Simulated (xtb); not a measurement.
# GFN2-xTB run of C3H5NSi (SMILES N#C[SiH]1CC1)

Aim: the vertical singlet–triplet gap of C3H5NSi at GFN2-xTB, from 2 runs. 

The calculation is run with xtb 6.7.1.

11 further runs of the same task are left out: 11 set aside as unsound or not needed.

### Step 1. The system as given

C3H5NSi: 10 atoms, total charge 0, spin state singlet. As SMILES, `N#C[SiH]1CC1`. The shape is that of a GFN2-xTB optimisation.

Bond lengths: N1–C2 1.146 Å, C2–Si3 1.851 Å, Si3–C4 1.884 Å, Si3–C5 1.884 Å, C4–C5 1.536 Å, Si3–H6 1.449 Å, C4–H7 1.081 Å, C4–H8 1.081 Å, C5–H9 1.081 Å, C5–H10 1.081 Å. Some angles: N1–C2–Si3 179.0°, C2–Si3–C4 114.9°, C2–Si3–C5 114.9°, C4–Si3–C5 48.1°, Si3–C4–C5 65.9°, Si3–C5–C4 65.9°, C2–Si3–H6 114.2°, C4–Si3–H6 124.5°, C5–Si3–H6 124.4°, Si3–C4–H7 119.4°.

### Step 2. Energy and forces at GFN2-xTB

Contents of input.inp:

```
$chrg 0
$spin 0
$end
```

Contents of coord:

```
$coord angs
     1.3833900    -2.4192000     1.6838500  N
     0.7673100    -1.5049500     1.3691300  C
    -0.2421400    -0.0292700     0.8906900  Si
    -0.7493400     0.0297800    -0.9224700  C
     0.4292900     0.9498800    -0.5718200  C
    -1.0092500     0.5444300     1.9774300  H
    -1.6694500     0.5239200    -1.2008200  H
    -0.5279100    -0.7990800    -1.5800500  H
     0.2357400     2.0114900    -0.6334800  H
     1.3823700     0.6930000    -1.0124600  H
$end
```

On the command line:

```sh
$ xtb --grad --json --gfn 2 -I input.inp -- coord | tee coord.out
```

Log:

```text
* xtb version 6.7.1
[...]
          :  # basis functions                  31          :
[...]
          :  # electrons                        26          :
[...]
          :  Hamiltonian                  GFN2-xTB          :
[...]
          :  net charge                          0          :
          :  unpaired electrons                  0          :
[...]
   *** convergence criteria satisfied after 13 iterations ***
[...]
         ::                     SUMMARY                     ::
         :::::::::::::::::::::::::::::::::::::::::::::::::::::
         :: total energy             -13.503918976003 Eh    ::
         :: gradient norm              0.000311038109 Eh/a0 ::
         :: HOMO-LUMO gap              2.970429107394 eV    ::
         ::.................................................::
         :: SCC energy               -13.743766795022 Eh    ::
         :: -> isotropic ES            0.021570826684 Eh    ::
         :: -> anisotropic ES          0.001547994307 Eh    ::
         :: -> anisotropic XC          0.022173329195 Eh    ::
         :: -> dispersion             -0.005500990458 Eh    ::
         :: repulsion energy           0.239847819019 Eh    ::
         :: add. restraining           0.000000000000 Eh    ::
         :: total charge               0.000000000000 e     ::
         :::::::::::::::::::::::::::::::::::::::::::::::::::::
[...]
        13        2.0000           -0.3654905              -9.9455 (HOMO)
        14                         -0.2563292              -6.9751 (LUMO)
[...]
     #   Z          covCN         q      C6AA      α(0)
     1   7 N        0.912    -0.204    25.435     7.294
     2   6 C        1.791     0.010    30.947     8.991
     3  14 Si       3.558     0.427   100.714    19.320
     4   6 C        3.702    -0.142    23.403     6.917
     5   6 C        3.702    -0.142    23.407     6.918
     6   1 H        0.922    -0.055     4.227     3.215
     7   1 H        0.926     0.021     2.711     2.575
     8   1 H        0.926     0.032     2.560     2.502
     9   1 H        0.926     0.021     2.712     2.575
    10   1 H        0.926     0.032     2.562     2.503
[...]
     #   Z sym  total        # sym  WBO       # sym  WBO       # sym  WBO
 ---------------------------------------------------------------------------
     1   7 N    3.026 --     2 C    2.904
     2   6 C    3.896 --     1 N    2.904     3 Si   0.863
     3  14 Si   3.584 --     5 C    0.883     4 C    0.883     2 C    0.863
                             6 H    0.859
     4   6 C    3.960 --     5 C    1.008     7 H    0.987     8 H    0.983
                             3 Si   0.883
     5   6 C    3.960 --     4 C    1.008     9 H    0.987    10 H    0.983
                             3 Si   0.883
     6   1 H    0.997 --     3 Si   0.859
     7   1 H    1.000 --     4 C    0.987
     8   1 H    0.999 --     4 C    0.983
     9   1 H    1.000 --     5 C    0.987
    10   1 H    0.999 --     5 C    0.983
[...]
molecular dipole:
                 x           y           z       tot (Debye)
 q only:       -0.530       0.656       0.058
   full:       -0.822       1.134      -0.210       3.600
molecular quadrupole (traceless):
[...]
          | TOTAL ENERGY              -13.503918976003 Eh   |
          | GRADIENT NORM               0.000311038109 Eh/α |
          | HOMO-LUMO GAP               2.970429107394 eV   |
           -------------------------------------------------
[...]
```

Standard error:

```text
normal termination of xtb
```

Wall time 0.042 s (1 thread of Intel Xeon Platinum 8259CL at 2.50GHz (Skylake/Cascade Lake), shared host).

### Step 3. The triplet

Contents of xcontrol:

```
$chrg 0
$spin 2
$end
```

coord is that of step 2.

On the command line:

```sh
$ xtb coord --grad --gfn 2 --input xcontrol --json > coord.out
```

Log, shortened:

```text
* xtb version 6.7.1
[...]
          :  # basis functions                  31          :
[...]
          :  # electrons                        26          :
[...]
          :  Hamiltonian                  GFN2-xTB          :
[...]
          :  net charge                          0          :
          :  unpaired electrons                  2          :
[...]
   *** convergence criteria satisfied after 20 iterations ***
[...]
         ::                     SUMMARY                     ::
         :::::::::::::::::::::::::::::::::::::::::::::::::::::
         :: total energy             -13.376300878767 Eh    ::
         :: gradient norm              0.154730456984 Eh/a0 ::
         :: HOMO-LUMO gap              0.448562228550 eV    ::
         ::.................................................::
         :: SCC energy               -13.616148697786 Eh    ::
         :: -> isotropic ES            0.021579182729 Eh    ::
         :: -> anisotropic ES          0.002270546681 Eh    ::
         :: -> anisotropic XC          0.017938118267 Eh    ::
         :: -> dispersion             -0.005457841659 Eh    ::
         :: repulsion energy           0.239847819019 Eh    ::
         :: add. restraining           0.000000000000 Eh    ::
         :: total charge               0.000000000000 e     ::
         :::::::::::::::::::::::::::::::::::::::::::::::::::::
[...]
        14        0.9998           -0.2398049              -6.5254 (HOMO)
        15        0.0002           -0.2233206              -6.0769 (LUMO)
[...]
molecular dipole:
                 x           y           z       tot (Debye)
 q only:       -0.720       1.062      -0.360
   full:       -1.134       1.964      -1.322       6.673
molecular quadrupole (traceless):
[...]
          | TOTAL ENERGY              -13.376300878767 Eh   |
          | GRADIENT NORM               0.154730456984 Eh/α |
          | HOMO-LUMO GAP               0.448562228550 eV   |
           -------------------------------------------------
[...]
```

Standard error:

```text
normal termination of xtb
```

It took 0.046 s on 1 thread of Intel Xeon Platinum 8259CL at 2.50GHz (Skylake/Cascade Lake), shared host.

### Step 4. What came out

At GFN2-xTB:

| quantity | value |
| --- | --- |
| singlet: total energy | -13.50392 Eh |
| singlet: dipole moment | 3.60 D |
| singlet: HOMO energy | -9.95 eV |
| singlet: LUMO energy | -6.98 eV |
| singlet: HOMO–LUMO gap | 2.97 eV |
| singlet: dispersion energy | -14.44 kJ/mol |
| singlet: largest force on an atom | 0.008 eV/Å |
| singlet: mean polarisability (D4 model) | 62.8 bohr³ |
| triplet: total energy | -13.37630 Eh |
| triplet: dipole moment | 6.67 D |
| triplet: HOMO energy (partly filled) | -6.53 eV |
| triplet: LUMO energy | -6.08 eV |
| triplet: dispersion energy | -14.33 kJ/mol |
| triplet: largest force on an atom | 5.129 eV/Å |
| triplet: mean polarisability (D4 model) | 62.7 bohr³ |
| vertical energy of the triplet above the singlet | 3.473 eV |

**Reading.** The method runs without spin polarisation, so open shells lack the exchange term that lowers high spin: such gaps come out too high and can have the wrong sign. At this shape the triplet lies 3.47 eV (335 kJ/mol) above the singlet.
